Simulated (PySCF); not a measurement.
# C7H9O2−: runs on many settings, part 2 of 2

PySCF 2.14.0. Atoms count from 0. Earlier steps stand in the parts before.

## Step 4: Shielding tensors: LDA/pcSseg-0 in acetonitrile

What the job is given:

```
{"job": {"kind": "nmr", "xc": "LDA", "basis": "pcSseg-0", "solvent": "acetonitrile", "pop": false}, "charge": -1, "multiplicity": 1}
C      3.065816     0.682827    -0.666645
C      1.832644     0.672193    -0.185474
C      1.334559    -0.232018     0.877936
C      0.392672    -1.268307     0.224127
O      0.860131    -2.381034    -0.069121
C     -0.938590    -0.889162    -0.005754
C     -1.595868     0.288534     0.368765
C     -3.094364     0.304473     0.001329
O     -1.133982     1.283303     0.956419
H      3.366368     1.337532    -1.470881
H      3.828441     0.021747    -0.284900
H      1.080387     1.334818    -0.593482
H      2.157647    -0.765410     1.360216
H      0.755040     0.341976     1.600909
H     -1.546796    -1.642644    -0.495951
H     -3.227059     0.127731    -1.064961
H     -3.618262    -0.479137     0.547883
H     -3.527542     1.268893     0.263290
```

Level: GIAO LDA/pcSseg-0 NMR shielding, non-relativistic, IEF-PCM acetonitrile.

The program printed:

```text
coarse grid: 15360 points
cycle   1  E = -418.0687326386  dE =  9.249e-01  |g| = 1.168e+00  |ddm| = 4.564e+00
cycle   2  E = -416.8281430828  dE =  1.241e+00  |g| = 2.694e+00  |ddm| = 6.841e+00
cycle   3  E = -418.2642604628  dE = -1.436e+00  |g| = 5.538e-01  |ddm| = 5.795e+00
cycle   4  E = -418.3379676547  dE = -7.371e-02  |g| = 1.236e-01  |ddm| = 8.166e-01
cycle   5  E = -418.3392644078  dE = -1.297e-03  |g| = 1.005e-01  |ddm| = 2.337e-01
cycle   6  E = -418.3412260675  dE = -1.962e-03  |g| = 3.799e-02  |ddm| = 1.660e-01
cycle   7  E = -418.3415296018  dE = -3.035e-04  |g| = 6.538e-03  |ddm| = 5.103e-02
cycle   8  E = -418.3415393427  dE = -9.741e-06  |g| = 2.152e-03  |ddm| = 1.020e-02
final grid: 149224 points
cycle   9  E = -418.2157070659  dE = -5.900e-05  |g| = 6.888e-03  |ddm| = 4.389e-02
cycle  10  E = -418.2156898730  dE =  1.719e-05  |g| = 1.092e-02  |ddm| = 1.906e-02
cycle  11  E = -418.2157164194  dE = -2.655e-05  |g| = 2.734e-03  |ddm| = 1.310e-02
cycle  12  E = -418.2157181858  dE = -1.766e-06  |g| = 5.139e-04  |ddm| = 3.540e-03
cycle  13  E = -418.2157182259  dE = -4.011e-08  |g| = 2.560e-04  |ddm| = 9.344e-04
cycle  14  E = -418.2157182388  dE = -1.290e-08  |g| = 1.098e-04  |ddm| = 4.528e-04
cycle  15  E = -418.2157182413  dE = -2.491e-09  |g| = 2.494e-05  |ddm| = 1.550e-04
cycle  16  E = -418.2157182414  dE = -1.050e-10  |g| = 1.187e-05  |ddm| = 3.952e-05
converged SCF energy = -418.2157182414

GIAO shielding tensors (ppm)
atom      isotropic    diamagn.    paramagn.     s11        s22        s33       span
  0 C       71.619     255.574    -183.955    -31.154     83.663    162.348    193.502
  1 C       41.678     258.321    -216.643    -79.423     36.870    167.586    247.008
  2 C      132.457     249.806    -117.349    105.133    136.320    155.918     50.786
  3 C        0.016     250.856    -250.840    -78.892    -18.649     97.588    176.480
  4 O     -161.075     392.631    -553.706   -604.562   -186.040    307.378    911.941
  5 C       83.788     258.053    -174.265      1.188    121.638    128.537    127.349
  6 C       -1.990     245.917    -247.907   -100.618    -11.741    106.390    207.007
  7 C      155.212     248.421     -93.209    115.748    151.345    198.542     82.794
  8 O     -146.939     403.089    -550.028   -619.966   -201.275    380.425   1000.391
  9 H       27.611      29.199      -1.588     25.190     26.825     30.817      5.627
 10 H       27.307      30.673      -3.366     24.528     26.815     30.577      6.049
 11 H       26.355      31.658      -5.303     23.255     25.185     30.624      7.368
 12 H       30.490      34.632      -4.142     27.946     30.120     33.403      5.457
 13 H       27.625      30.939      -3.314     23.967     28.377     30.531      6.565
 14 H       28.154      33.213      -5.059     25.687     26.431     32.344      6.656
 15 H       29.865      28.346       1.519     26.416     29.509     33.669      7.253
 16 H       29.688      28.502       1.187     26.201     29.237     33.627      7.426
 17 H       31.709      28.782       2.927     29.430     29.500     36.198      6.768
```

Wall time 7.1 s (1 thread of Arm Neoverse V1, shared host); peak memory 0.59 GiB.

Key values: σ C6 -2.0, C3 0.0, C1 41.7, C0 71.6, H11 26.35, H10 27.31 ppm.

## Step 5: Shielding tensors: wB97X/pcseg-1

The job, as its differences from that of step 4:

```diff
@@ -1,2 +1,2 @@
-{"job": {"kind": "nmr", "xc": "LDA", "basis": "pcSseg-0", "solvent": "acetonitrile", "pop": false}, "charge": -1, "multiplicity": 1}
+{"job": {"kind": "nmr", "xc": "wB97X", "basis": "pcseg-1", "pop": false}, "charge": -1, "multiplicity": 1}
 C      3.065816     0.682827    -0.666645
```

Level: GIAO wB97X/pcseg-1 NMR shielding, non-relativistic, gas phase.

The program printed:

```text
coarse grid: 15360 points
cycle   1  E = -422.1021556329  dE =  1.656e+00  |g| = 1.108e+00  |ddm| = 4.296e+00
cycle   2  E = -421.9269099143  dE =  1.752e-01  |g| = 1.551e+00  |ddm| = 3.160e+00
cycle   3  E = -422.3587272718  dE = -4.318e-01  |g| = 1.025e-01  |ddm| = 1.918e+00
cycle   4  E = -422.3613602957  dE = -2.633e-03  |g| = 4.592e-02  |ddm| = 1.460e-01
cycle   5  E = -422.3619193680  dE = -5.591e-04  |g| = 1.017e-02  |ddm| = 6.531e-02
cycle   6  E = -422.3619499790  dE = -3.061e-05  |g| = 6.052e-03  |ddm| = 2.186e-02
cycle   7  E = -422.3619592845  dE = -9.306e-06  |g| = 1.965e-03  |ddm| = 1.129e-02
final grid: 149224 points
cycle   8  E = -422.4432085842  dE = -9.156e-05  |g| = 5.809e-03  |ddm| = 4.339e-02
cycle   9  E = -422.4432089419  dE = -3.577e-07  |g| = 6.348e-03  |ddm| = 1.420e-02
cycle  10  E = -422.4432163262  dE = -7.384e-06  |g| = 9.747e-04  |ddm| = 6.002e-03
cycle  11  E = -422.4432165419  dE = -2.157e-07  |g| = 3.933e-04  |ddm| = 2.190e-03
cycle  12  E = -422.4432165855  dE = -4.355e-08  |g| = 5.699e-05  |ddm| = 6.392e-04
cycle  13  E = -422.4432165875  dE = -2.009e-09  |g| = 2.700e-05  |ddm| = 2.657e-04
cycle  14  E = -422.4432165878  dE = -3.257e-10  |g| = 9.297e-06  |ddm| = 8.034e-05
converged SCF energy = -422.4432165878

GIAO shielding tensors (ppm)
atom      isotropic    diamagn.    paramagn.     s11        s22        s33       span
  0 C       91.869     253.800    -161.931     -9.454    117.802    167.260    176.714
  1 C       44.855     254.867    -210.013    -81.839     42.739    173.665    255.504
  2 C      144.434     249.868    -105.434    124.260    144.761    164.281     40.021
  3 C        5.303     246.846    -241.543    -75.370    -19.978    111.257    186.628
  4 O      -77.351     403.434    -480.785   -396.909   -137.932    302.788    699.697
  5 C      104.592     260.394    -155.802     29.460    133.857    150.459    121.000
  6 C        8.838     243.761    -234.922    -93.903      6.280    114.139    208.042
  7 C      165.157     251.633     -86.476    127.429    166.804    201.237     73.809
  8 O      -62.046     408.837    -470.883   -402.719   -137.206    353.787    756.506
  9 H       27.508      30.787      -3.279     24.746     26.135     31.644      6.898
 10 H       27.213      31.720      -4.508     24.202     26.269     31.167      6.964
 11 H       25.234      33.824      -8.590     21.642     23.741     30.318      8.676
 12 H       30.054      33.334      -3.280     27.970     29.416     32.778      4.808
 13 H       26.867      32.148      -5.280     22.958     26.782     30.862      7.904
 14 H       27.671      36.031      -8.360     24.908     25.360     32.745      7.837
 15 H       29.923      30.901      -0.978     26.541     30.090     33.139      6.598
 16 H       29.788      29.818      -0.030     26.307     29.855     33.201      6.895
 17 H       31.138      29.995       1.143     28.110     29.933     35.371      7.261
```

Wall time 29 s (1 thread of Arm Neoverse V1, shared host); peak memory 0.86 GiB.

In short: δ C3 194.1, C6 190.6, C1 154.6, C0 107.5, H11 6.74, H10 4.76 ppm.

## Step 6: NMR shieldings: wB97X-D/IGLO-II

The job, as its differences from that of step 5:

```diff
@@ -1,2 +1,2 @@
-{"job": {"kind": "nmr", "xc": "wB97X", "basis": "pcseg-1", "pop": false}, "charge": -1, "multiplicity": 1}
+{"job": {"kind": "nmr", "xc": "wB97X-D", "basis": "IGLO-II", "pop": false}, "charge": -1, "multiplicity": 1}
 C      3.065816     0.682827    -0.666645
```

Level: GIAO wB97X-D/IGLO-II NMR shielding, non-relativistic, gas phase.

The program printed:

```text
coarse grid: 15360 points
cycle   1  E = -422.3156429721  dE =  1.572e+00  |g| = 1.216e+00  |ddm| = 3.389e+00
cycle   2  E = -422.0203447194  dE =  2.953e-01  |g| = 1.840e+00  |ddm| = 2.868e+00
cycle   3  E = -422.6013871440  dE = -5.810e-01  |g| = 1.486e-01  |ddm| = 1.859e+00
cycle   4  E = -422.6062624525  dE = -4.875e-03  |g| = 5.754e-02  |ddm| = 1.533e-01
cycle   5  E = -422.6070006827  dE = -7.382e-04  |g| = 1.506e-02  |ddm| = 5.776e-02
cycle   6  E = -422.6070441472  dE = -4.346e-05  |g| = 7.944e-03  |ddm| = 1.804e-02
cycle   7  E = -422.6070573931  dE = -1.325e-05  |g| = 2.491e-03  |ddm| = 9.943e-03
cycle   8  E = -422.6070591079  dE = -1.715e-06  |g| = 8.074e-04  |ddm| = 3.777e-03
final grid: 149224 points
cycle   9  E = -422.5960039860  dE = -3.400e-04  |g| = 5.390e-03  |ddm| = 3.959e-02
cycle  10  E = -422.5960080549  dE = -4.069e-06  |g| = 3.198e-03  |ddm| = 6.397e-03
cycle  11  E = -422.5960101380  dE = -2.083e-06  |g| = 9.438e-04  |ddm| = 2.838e-03
cycle  12  E = -422.5960103323  dE = -1.943e-07  |g| = 4.280e-04  |ddm| = 9.696e-04
cycle  13  E = -422.5960103688  dE = -3.648e-08  |g| = 8.790e-05  |ddm| = 4.477e-04
cycle  14  E = -422.5960103710  dE = -2.217e-09  |g| = 5.542e-05  |ddm| = 1.554e-04
cycle  15  E = -422.5960103719  dE = -8.149e-10  |g| = 1.172e-05  |ddm| = 9.514e-05
converged SCF energy = -422.5960103719

GIAO shielding tensors (ppm)
atom      isotropic    diamagn.    paramagn.     s11        s22        s33       span
  0 C       82.024     251.406    -169.382    -21.427    110.052    157.447    178.874
  1 C       33.852     253.796    -219.945    -94.805     32.005    164.354    259.159
  2 C      135.135     246.606    -111.471    113.033    136.788    155.584     42.551
  3 C       -1.604     246.363    -247.967    -83.387    -24.055    102.630    186.016
  4 O     -104.006     399.746    -503.752   -436.314   -170.331    294.627    730.941
  5 C       94.063     256.220    -162.157     15.426    126.628    140.135    124.708
  6 C        1.793     243.597    -241.804   -102.646      3.905    104.121    206.767
  7 C      156.738     247.151     -90.413    118.735    158.185    193.295     74.561
  8 O      -93.560     407.692    -501.252   -453.451   -171.189    343.960    797.411
  9 H       27.898      31.597      -3.699     25.103     26.749     31.843      6.740
 10 H       27.602      32.364      -4.762     24.625     26.766     31.416      6.791
 11 H       25.437      33.672      -8.235     21.891     23.914     30.505      8.614
 12 H       30.328      33.984      -3.656     28.162     29.827     32.994      4.832
 13 H       26.985      32.123      -5.137     23.460     26.708     30.788      7.329
 14 H       27.716      35.312      -7.596     24.741     25.611     32.795      8.055
 15 H       30.311      31.310      -0.998     27.083     30.473     33.378      6.296
 16 H       30.200      30.637      -0.436     26.913     30.303     33.386      6.473
 17 H       31.540      30.849       0.692     28.665     30.413     35.543      6.877
```

Wall time 47 s (1 thread of Arm Neoverse V1, shared host); peak memory 1.1 GiB.

In short: δ C3 190.8, C6 187.4, C1 155.3, C0 107.2, H11 6.80, H10 4.64 ppm.

## Step 7: Comparing the runs: NMR shifts

Isotropic shieldings (ppm) of some atoms, chosen among heavy atoms and hydrogens apart, with basis size and wall time:

```csv
run,C0,C5,C2,H11,H14,O4,O8,functions,time
PBE0/pcSseg-1,80.3,91.0,131.9,25.04,27.20,-125.4,-110.5,198,29 s
LDA/pcSseg-0 in acetonitrile,71.6,83.8,132.5,26.35,28.15,-161.1,-146.9,99,7.1 s
wB97X/pcseg-1,91.9,104.6,144.4,25.23,27.67,-77.4,-62.0,171,29 s
wB97X-D/IGLO-II,82.0,94.1,135.1,25.44,27.72,-104.0,-93.6,252,47 s
```

## Step 8: What came out

The summary covers parts 1 to 2.

| quantity | value |
| --- | --- |
| ¹³C shifts against TMS (PBE0/pcSseg-1) | 187.3, 185.3, 154.3, 106.7, 95.9, 55.1, 32.7 ppm |
| ¹H shifts against TMS (PBE0/pcSseg-1, means over atoms taken as alike) | 6.68, 4.64, 4.51, 4.39, 3.58, 1.65 ppm |
| ¹⁷O shifts against H2O (PBE0/pcSseg-1) | 461.5, 446.6 ppm |
| lowest singlet (PBE0/def2-SVPD) | 4.30 eV (289 nm), f = 0.038 |
| brightest single state of those computed | state 6, 5.07 eV, f = 0.260 |
| lowest triplet | 3.22 eV |
| range of the shielding of O8 | -146.9 to -62.0 ppm |

Single values in the summary come from the first sound run of each kind (PBE0/pcSseg-1; PBE0/def2-SVPD), which need not be the best level. At PBE0/pcSseg-1: The largest span, 824 ppm, is at O8, where the paramagnetic term is -518 ppm. The lowest singlet, at 4.30 eV, is HOMO−1→LUMO 0.66, HOMO→LUMO 0.15 and is weak; of the 6 states computed, the strongest absorption comes from state 6 at 5.07 eV (the last computed, so partners may be missing). The lowest triplet lies 1.08 eV below the lowest singlet (triplets in Tamm-Dancoff, singlets in full TDDFT). The lowest singlet lies above −ε(HOMO); no detachment energy was computed, so the anion's states may not be bound. Across the 4 runs the shielding of O8 moves most, between -146.9 (LDA/pcSseg-0 in acetonitrile) and -62.0 ppm (wB97X/pcseg-1).
